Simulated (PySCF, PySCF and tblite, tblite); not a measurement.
**C₅H₁₁BO₃: telling isomers apart by computed NMR**

Can the signals of one isomer of C₅H₁₁BO₃ be assigned among several candidates?

Computed with tblite 0.8.0 (tight binding) and PySCF 2.14.0 (DFT, with response routines of our own); each step states its level. Atoms count from 0 throughout.

## Step 1: The starting structure

20 atoms, charge 0, multiplicity 1; geometry from: UFF geometry. This is the first candidate.

Bonds of the start (Å): B7–H19 1.18, B7–O8 1.47, C0–H10 1.11, C0–H11 1.11, C0–H9 1.10, C0–O1 1.42, C2–C3 1.56, C2–H12 1.11, C2–O8 1.43, C3–C4 1.55, C3–H13 1.12, C3–H14 1.10, C4–C5 1.53, C4–H15 1.12, C4–O6 1.44, C5–H16 1.11, C5–H17 1.11, C5–H18 1.10, O1–C2 1.42, O6–B7 1.48.

## Step 2: GFN2-xTB relaxation, isomer A, conformer 1

What the job is given:

```
{"job": {"xc": "GFN2-xTB", "basis": "xTB", "kind": "relax"}, "charge": 0, "multiplicity": 1}
C      3.134700    -0.170100    -0.588200
O      1.762900    -0.472800    -0.821100
C      0.983500    -0.023300     0.275000
C     -0.400100    -0.752600     0.243200
C     -1.561000     0.238400     0.515500
C     -2.910200    -0.478600     0.409100
O     -1.574100     1.361400    -0.377900
B     -0.193400     1.789200    -0.699900
O      0.868400     1.397400     0.241300
H      3.707300    -0.487000    -1.469600
H      3.519100    -0.722700     0.290700
H      3.276400     0.924000    -0.458500
H      1.443000    -0.288400     1.255200
H     -0.405700    -1.563600     1.019300
H     -0.556200    -1.232600    -0.738100
H     -1.467300     0.619900     1.563900
H     -2.945800    -1.317600     1.137500
H     -3.728700     0.224200     0.650200
H     -3.061100    -0.867700    -0.609900
H      0.103100     1.833300    -1.840800
```

Run with:

```
OMP_NUM_THREADS=1 python ens_run.py task.json out
```

The driver reads the study from task.json and runs its stages one after another.

Log:

```text
step      E/eV     max force
  0    -810.76632    3.486
  1    -811.13198    2.064
  2    -811.32472    2.348
  3    -811.41030    1.007
  4    -811.48797    0.952
  5    -811.57693    0.967
  6    -811.65689    0.957
  7    -811.71957    0.978
  8    -811.79274    0.966
  9    -811.85415    0.739
 10    -811.90712    0.616
 11    -811.95183    0.461
 12    -811.98947    0.435
 13    -812.02483    0.411
 14    -812.06042    0.410
 15    -812.09265    0.392
 16    -812.11437    0.369
 17    -812.12842    0.356
 18    -812.14058    0.340
 19    -812.15359    0.291
 20    -812.16447    0.449
 21    -812.17209    0.223
 22    -812.17925    0.180
 23    -812.18535    0.156
 24    -812.18948    0.154
 25    -812.19458    0.165
 26    -812.19882    0.154
 27    -812.20338    0.134
 28    -812.20762    0.170
 29    -812.21140    0.169
 30    -812.21507    0.166
 31    -812.21949    0.166
 32    -812.22513    0.186
 33    -812.23191    0.247
 34    -812.23954    0.254
 35    -812.24714    0.218
 36    -812.25400    0.182
 37    -812.25880    0.235
 38    -812.26247    0.103
 39    -812.26468    0.102
 40    -812.26662    0.117
 41    -812.26909    0.112
 42    -812.27151    0.137
 43    -812.27361    0.115
 44    -812.27517    0.081
 45    -812.27642    0.089
 46    -812.27741    0.074
 47    -812.27813    0.056
 48    -812.27874    0.056
 49    -812.27947    0.065
 50    -812.28048    0.076
 51    -812.28183    0.090
 52    -812.28351    0.099
 53    -812.28540    0.104
 54    -812.28757    0.128
 55    -812.28987    0.142
 56    -812.29236    0.132
 57    -812.29468    0.123
 58    -812.29703    0.122
 59    -812.29891    0.105
 60    -812.30051    0.066
 61    -812.30118    0.062
 62    -812.30177    0.062
 63    -812.30240    0.066
 64    -812.30313    0.062
 65    -812.30380    0.066
 66    -812.30433    0.070
 67    -812.30483    0.051
 68    -812.30549    0.048
 69    -812.30630    0.050
 70    -812.30688    0.064
 71    -812.30771    0.071
 72    -812.30855    0.066
 73    -812.30949    0.061
 74    -812.31019    0.046
 75    -812.31060    0.046
 76    -812.31087    0.047
 77    -812.31110    0.041
 78    -812.31132    0.033
 79    -812.31132    0.033
 80    -812.31140    0.027
 81    -812.31157    0.023
 82    -812.31168    0.031
 83    -812.31186    0.029
 84    -812.31199    0.033
 85    -812.31211    0.033
 86    -812.31225    0.031
 87    -812.31243    0.037
 88    -812.31261    0.038
 89    -812.31274    0.029
 90    -812.31284    0.021
 91    -812.31292    0.020
 92    -812.31300    0.018
 93    -812.31306    0.019
 94    -812.31310    0.016
 95    -812.31314    0.015
 96    -812.31318    0.019
 97    -812.31323    0.022
 98    -812.31330    0.027
 99    -812.31336    0.021
100    -812.31342    0.020
101    -812.31347    0.021
102    -812.31354    0.022
103    -812.31361    0.025
104    -812.31368    0.019
105    -812.31374    0.016
106    -812.31380    0.019
107    -812.31385    0.016
108    -812.31388    0.016
109    -812.31390    0.009
110    -812.31391    0.007
111    -812.31392    0.008
112    -812.31393    0.013
113    -812.31395    0.013
114    -812.31396    0.008
115    -812.31397    0.009
116    -812.31398    0.007
117    -812.31399    0.008
118    -812.31400    0.007
119    -812.31401    0.009
120    -812.31402    0.009
121    -812.31403    0.009
122    -812.31404    0.009
123    -812.31405    0.010
124    -812.31407    0.010
125    -812.31409    0.008
126    -812.31410    0.008
127    -812.31411    0.006
128    -812.31412    0.006
129    -812.31412    0.005
130    -812.31413    0.006
131    -812.31413    0.006
132    -812.31414    0.005
133    -812.31414    0.006
134    -812.31415    0.008
135    -812.31416    0.007
136    -812.31416    0.007
137    -812.31417    0.006
138    -812.31418    0.007
139    -812.31419    0.006
140    -812.31419    0.004
141    -812.31420    0.004
142    -812.31420    0.004
```

The energy fell by 1.548 eV, and the atoms moved 0.47 Å (root mean square).

GFN2-xTB relaxation, isomer A, conformer 2:

What the job is given:

```
{"job": {"xc": "GFN2-xTB", "basis": "xTB", "kind": "relax"}, "charge": 0, "multiplicity": 1}
C      2.699900    -0.575600     0.911400
O      1.448300     0.107600     0.951200
C      0.860800     0.117900    -0.317500
C     -0.220400     1.267600    -0.344800
C     -1.674000     0.696900    -0.355000
C     -2.106500     0.212100     1.024400
O     -1.918800    -0.325600    -1.325700
B     -0.678900    -1.056800    -1.656800
O      0.328500    -1.174500    -0.597200
H      2.571800    -1.614700     0.541100
H      3.098500    -0.634100     1.939500
H      3.421700    -0.017500     0.292300
H      1.604200     0.380800    -1.092800
H     -0.071400     1.869300    -1.258400
H     -0.087200     1.961000     0.526100
H     -2.342800     1.551900    -0.605300
H     -3.157500    -0.123500     0.999800
H     -1.468400    -0.640200     1.361600
H     -2.021400     1.040600     1.772900
H     -0.291500    -1.011600    -2.770000
```

Log:

```text
step      E/eV     max force
  0    -810.57206    3.429
  1    -810.96206    2.008
  2    -811.15378    1.927
  3    -811.23363    1.039
  4    -811.34242    1.019
  5    -811.40317    0.939
  6    -811.50775    0.821
  7    -811.56303    0.858
  8    -811.66353    0.827
  9    -811.72056    0.687
 10    -811.79825    0.696
 11    -811.86263    0.690
 12    -811.93193    0.757
 13    -811.99213    0.741
 14    -812.04449    0.842
 15    -812.08715    0.537
 16    -812.12159    0.455
 17    -812.15456    0.372
 18    -812.17487    0.330
 19    -812.19459    0.246
 20    -812.20236    0.223
 21    -812.20689    0.187
 22    -812.21084    0.196
 23    -812.21477    0.143
 24    -812.21772    0.169
 25    -812.21959    0.140
 26    -812.22131    0.099
 27    -812.22345    0.115
 28    -812.22566    0.103
 29    -812.22771    0.099
 30    -812.22983    0.102
 31    -812.23272    0.138
 32    -812.23711    0.162
 33    -812.24344    0.195
 34    -812.25127    0.213
 35    -812.25904    0.224
 36    -812.26549    0.234
 37    -812.27149    0.206
 38    -812.27791    0.164
 39    -812.28409    0.152
 40    -812.28895    0.164
 41    -812.29272    0.165
 42    -812.29642    0.159
 43    -812.30067    0.144
 44    -812.30400    0.123
 45    -812.30680    0.126
 46    -812.30946    0.108
 47    -812.31226    0.150
 48    -812.31501    0.122
 49    -812.31833    0.147
 50    -812.32042    0.102
 51    -812.32234    0.105
 52    -812.32380    0.094
 53    -812.32492    0.062
 54    -812.32577    0.054
 55    -812.32638    0.046
 56    -812.32671    0.032
 57    -812.32671    0.032
 58    -812.32680    0.027
 59    -812.32700    0.019
 60    -812.32704    0.017
 61    -812.32713    0.017
 62    -812.32719    0.021
 63    -812.32728    0.020
 64    -812.32734    0.021
 65    -812.32739    0.015
 66    -812.32742    0.017
 67    -812.32747    0.017
 68    -812.32753    0.020
 69    -812.32759    0.027
 70    -812.32766    0.023
 71    -812.32771    0.016
 72    -812.32777    0.021
 73    -812.32783    0.021
 74    -812.32788    0.017
 75    -812.32793    0.014
 76    -812.32797    0.014
 77    -812.32801    0.015
 78    -812.32806    0.017
 79    -812.32811    0.016
 80    -812.32814    0.016
 81    -812.32817    0.013
 82    -812.32820    0.014
 83    -812.32824    0.018
 84    -812.32828    0.020
 85    -812.32832    0.016
 86    -812.32834    0.009
 87    -812.32837    0.009
 88    -812.32838    0.009
 89    -812.32839    0.010
 90    -812.32840    0.008
 91    -812.32841    0.008
 92    -812.32843    0.010
 93    -812.32844    0.011
 94    -812.32846    0.008
 95    -812.32847    0.008
 96    -812.32848    0.009
 97    -812.32849    0.008
 98    -812.32850    0.006
 99    -812.32851    0.006
100    -812.32852    0.009
101    -812.32853    0.010
102    -812.32854    0.009
103    -812.32856    0.010
104    -812.32857    0.008
105    -812.32858    0.009
106    -812.32860    0.008
107    -812.32861    0.008
108    -812.32862    0.008
109    -812.32863    0.007
110    -812.32864    0.007
111    -812.32864    0.005
112    -812.32865    0.005
113    -812.32865    0.003
```

The energy fell by 1.757 eV, and the atoms moved 0.50 Å (root mean square).

## Step 3: GFN2-xTB relaxation, isomer A, conformer 3

What the job is given:

```
{"job": {"xc": "GFN2-xTB", "basis": "xTB", "kind": "relax"}, "charge": 0, "multiplicity": 1}
C     -2.825200     0.080400     0.589300
O     -2.146600    -1.103000     0.262900
C     -0.910500    -0.853400    -0.399300
C      0.231400    -0.624200     0.611600
C      1.572600    -0.364500    -0.128300
C      2.497400     0.539500     0.678200
O      1.439800     0.153000    -1.463300
B      0.192000     0.915900    -1.590100
O     -1.065100     0.159100    -1.402200
H     -2.181100     0.851600     1.053800
H     -3.631300    -0.158700     1.324300
H     -3.334100     0.492100    -0.312800
H     -0.674100    -1.787700    -0.933800
H      0.339700    -1.528200     1.268300
H     -0.016400     0.240100     1.276900
H      2.083500    -1.344000    -0.218900
H      2.680400     0.103500     1.688800
H      3.478100     0.637600     0.162700
H      2.053900     1.552700     0.806300
H      0.210500     2.048900    -1.263300
```

Log:

```text
step      E/eV     max force
  0    -810.46598    3.205
  1    -810.86209    2.014
  2    -811.08300    1.553
  3    -811.17612    1.126
  4    -811.35823    1.172
  5    -811.43413    1.007
  6    -811.57181    1.105
  7    -811.63007    0.756
  8    -811.71771    0.441
  9    -811.75482    0.450
 10    -811.82000    0.550
 11    -811.86242    0.493
 12    -811.90289    0.460
 13    -811.93706    0.409
 14    -811.97296    0.471
 15    -812.00741    0.352
 16    -812.03331    0.344
 17    -812.05581    0.331
 18    -812.07779    0.312
 19    -812.10336    0.340
 20    -812.12240    0.243
 21    -812.13412    0.269
 22    -812.14073    0.175
 23    -812.14655    0.171
 24    -812.15374    0.242
 25    -812.15941    0.246
 26    -812.16492    0.201
 27    -812.16979    0.147
 28    -812.17415    0.155
 29    -812.17786    0.163
 30    -812.18145    0.152
 31    -812.18546    0.148
 32    -812.19019    0.160
 33    -812.19503    0.175
 34    -812.19908    0.173
 35    -812.20213    0.125
 36    -812.20461    0.108
 37    -812.20729    0.125
 38    -812.21036    0.142
 39    -812.21358    0.129
 40    -812.21676    0.147
 41    -812.21991    0.141
 42    -812.22277    0.125
 43    -812.22529    0.122
 44    -812.22752    0.123
 45    -812.22968    0.112
 46    -812.23168    0.093
 47    -812.23322    0.079
 48    -812.23446    0.074
 49    -812.23535    0.069
 50    -812.23608    0.071
 51    -812.23670    0.061
 52    -812.23714    0.046
 53    -812.23740    0.032
 54    -812.23740    0.032
 55    -812.23751    0.032
 56    -812.23797    0.031
 57    -812.23810    0.032
 58    -812.23854    0.048
 59    -812.23889    0.046
 60    -812.23939    0.067
 61    -812.23988    0.078
 62    -812.24043    0.081
 63    -812.24108    0.077
 64    -812.24192    0.069
 65    -812.24286    0.072
 66    -812.24371    0.073
 67    -812.24438    0.064
 68    -812.24494    0.049
 69    -812.24546    0.051
 70    -812.24591    0.048
 71    -812.24624    0.044
 72    -812.24652    0.037
 73    -812.24683    0.041
 74    -812.24719    0.047
 75    -812.24756    0.050
 76    -812.24789    0.045
 77    -812.24817    0.031
 78    -812.24842    0.040
 79    -812.24867    0.043
 80    -812.24892    0.032
 81    -812.24916    0.035
 82    -812.24939    0.046
 83    -812.24966    0.044
 84    -812.24998    0.044
 85    -812.25041    0.038
 86    -812.25075    0.048
 87    -812.25120    0.051
 88    -812.25160    0.046
 89    -812.25200    0.045
 90    -812.25241    0.044
 91    -812.25285    0.051
 92    -812.25326    0.055
 93    -812.25362    0.059
 94    -812.25398    0.045
 95    -812.25436    0.040
 96    -812.25457    0.037
 97    -812.25481    0.032
 98    -812.25500    0.028
 99    -812.25521    0.029
100    -812.25539    0.029
101    -812.25554    0.026
102    -812.25566    0.025
103    -812.25578    0.026
104    -812.25590    0.030
105    -812.25605    0.032
106    -812.25627    0.035
107    -812.25651    0.032
108    -812.25673    0.031
109    -812.25690    0.027
110    -812.25703    0.027
111    -812.25718    0.032
112    -812.25738    0.032
113    -812.25761    0.038
114    -812.25784    0.038
115    -812.25803    0.033
116    -812.25826    0.038
117    -812.25853    0.040
118    -812.25893    0.039
119    -812.25932    0.042
120    -812.25965    0.039
121    -812.25994    0.035
122    -812.26020    0.036
123    -812.26041    0.032
124    -812.26054    0.033
125    -812.26070    0.028
126    -812.26085    0.033
127    -812.26106    0.037
128    -812.26123    0.032
129    -812.26141    0.026
130    -812.26152    0.021
131    -812.26159    0.015
132    -812.26163    0.016
133    -812.26166    0.011
134    -812.26167    0.009
135    -812.26168    0.008
136    -812.26169    0.007
137    -812.26170    0.007
138    -812.26171    0.006
139    -812.26171    0.005
140    -812.26171    0.005
141    -812.26172    0.005
142    -812.26172    0.005
143    -812.26172    0.004
144    -812.26173    0.005
145    -812.26174    0.006
146    -812.26174    0.006
147    -812.26175    0.006
148    -812.26175    0.005
149    -812.26175    0.005
150    -812.26176    0.004
151    -812.26176    0.003
```

The energy fell by 1.796 eV, and the atoms moved 0.51 Å (root mean square).

## Step 4: Shieldings, isomer A, conformer 1: B3LYP/6-31G*

What the job is given:

```
{"job": {"xc": "B3LYP", "basis": "6-31G*", "kind": "nmr", "pop": true}, "charge": 0, "multiplicity": 1}
C      3.210018    -0.344816    -0.460259
O      1.896419    -0.866125    -0.475574
C      0.949928    -0.037190     0.120279
C     -0.384822    -0.782272     0.128910
C     -1.503570     0.155538     0.585808
C     -2.876808    -0.491757     0.434680
O     -1.485758     1.358343    -0.167748
B     -0.341896     1.795552    -0.724965
O      0.854777     1.176863    -0.587808
H      3.832566    -1.085408    -0.956609
H      3.555180    -0.197802     0.570101
H      3.260073     0.606472    -0.995309
H      1.266346     0.211042     1.155804
H     -0.313325    -1.653646     0.777355
H     -0.577766    -1.112640    -0.893378
H     -1.342291     0.426983     1.641125
H     -2.936206    -1.389368     1.043830
H     -3.646668     0.207384     0.748919
H     -3.051032    -0.752381    -0.606002
H     -0.370313     2.785906    -1.342195
```

Log:

```text
coarse grid: 16600 points
cycle   1  E = -447.6350515169  dE =  1.316e+00  |g| = 1.011e+00  |ddm| = 4.076e+00
cycle   2  E = -447.4131820570  dE =  2.219e-01  |g| = 1.494e+00  |ddm| = 2.053e+00
cycle   3  E = -447.8289826540  dE = -4.158e-01  |g| = 1.127e-01  |ddm| = 1.300e+00
cycle   4  E = -447.8313202004  dE = -2.338e-03  |g| = 4.717e-02  |ddm| = 1.213e-01
cycle   5  E = -447.8317686418  dE = -4.484e-04  |g| = 1.625e-02  |ddm| = 4.501e-02
cycle   6  E = -447.8318122223  dE = -4.358e-05  |g| = 5.761e-03  |ddm| = 1.473e-02
cycle   7  E = -447.8318188165  dE = -6.594e-06  |g| = 6.527e-04  |ddm| = 4.703e-03
final grid: 159968 points
cycle   8  E = -447.7588295428  dE = -3.639e-05  |g| = 6.923e-03  |ddm| = 2.386e-02
cycle   9  E = -447.7588246073  dE =  4.935e-06  |g| = 8.476e-03  |ddm| = 1.371e-02
cycle  10  E = -447.7588415899  dE = -1.698e-05  |g| = 9.172e-04  |ddm| = 7.280e-03
cycle  11  E = -447.7588417490  dE = -1.591e-07  |g| = 1.945e-04  |ddm| = 9.748e-04
cycle  12  E = -447.7588417555  dE = -6.483e-09  |g| = 6.662e-05  |ddm| = 2.021e-04
cycle  13  E = -447.7588417563  dE = -7.835e-10  |g| = 3.057e-05  |ddm| = 7.641e-05
converged SCF energy = -447.7588417563

GIAO shielding tensors (ppm)
atom      isotropic    diamagn.    paramagn.     s11        s22        s33       span
  0 C      138.742     243.048    -104.306    106.862    122.955    186.410     79.547
  1 O      268.939     392.524    -123.585    216.789    273.134    316.894    100.106
  2 C       97.017     242.366    -145.350     80.050     91.418    119.582     39.532
  3 C      150.101     252.068    -101.967    137.110    146.660    166.533     29.423
  4 C      126.236     241.724    -115.488    103.930    116.539    158.241     54.310
  5 C      167.748     248.402     -80.655    152.934    160.227    190.083     37.149
  6 O      199.853     388.582    -188.729     85.579    194.785    319.194    233.615
  7 B       90.405     200.277    -109.872     79.559     90.080    101.577     22.018
  8 O      182.739     392.046    -209.307     66.448    171.287    310.482    244.034
  9 H       28.876      28.531       0.345     24.980     26.896     34.753      9.772
 10 H       29.326      28.666       0.660     25.720     27.051     35.208      9.487
 11 H       28.314      28.478      -0.164     23.658     27.198     34.086     10.428
 12 H       27.128      31.791      -4.663     24.927     26.580     29.877      4.950
 13 H       30.534      32.620      -2.087     26.340     31.155     34.106      7.767
 14 H       30.883      33.824      -2.940     27.125     32.295     33.231      6.106
 15 H       27.986      31.144      -3.158     25.555     26.758     31.646      6.091
 16 H       31.553      29.884       1.668     27.608     29.940     37.110      9.503
 17 H       30.886      28.940       1.947     27.143     28.767     36.749      9.606
 18 H       31.441      30.425       1.016     28.206     30.374     35.743      7.538
 19 H       28.412      31.026      -2.614     25.077     27.605     32.553      7.476
```

Wall time 22 s (1 thread of Arm Neoverse V1, shared host); peak memory 0.81 GiB.

This run: HOMO -7.44 eV, LUMO 1.24 eV; dipole 2.22 D.

(Part 1 of 4 ends here.)
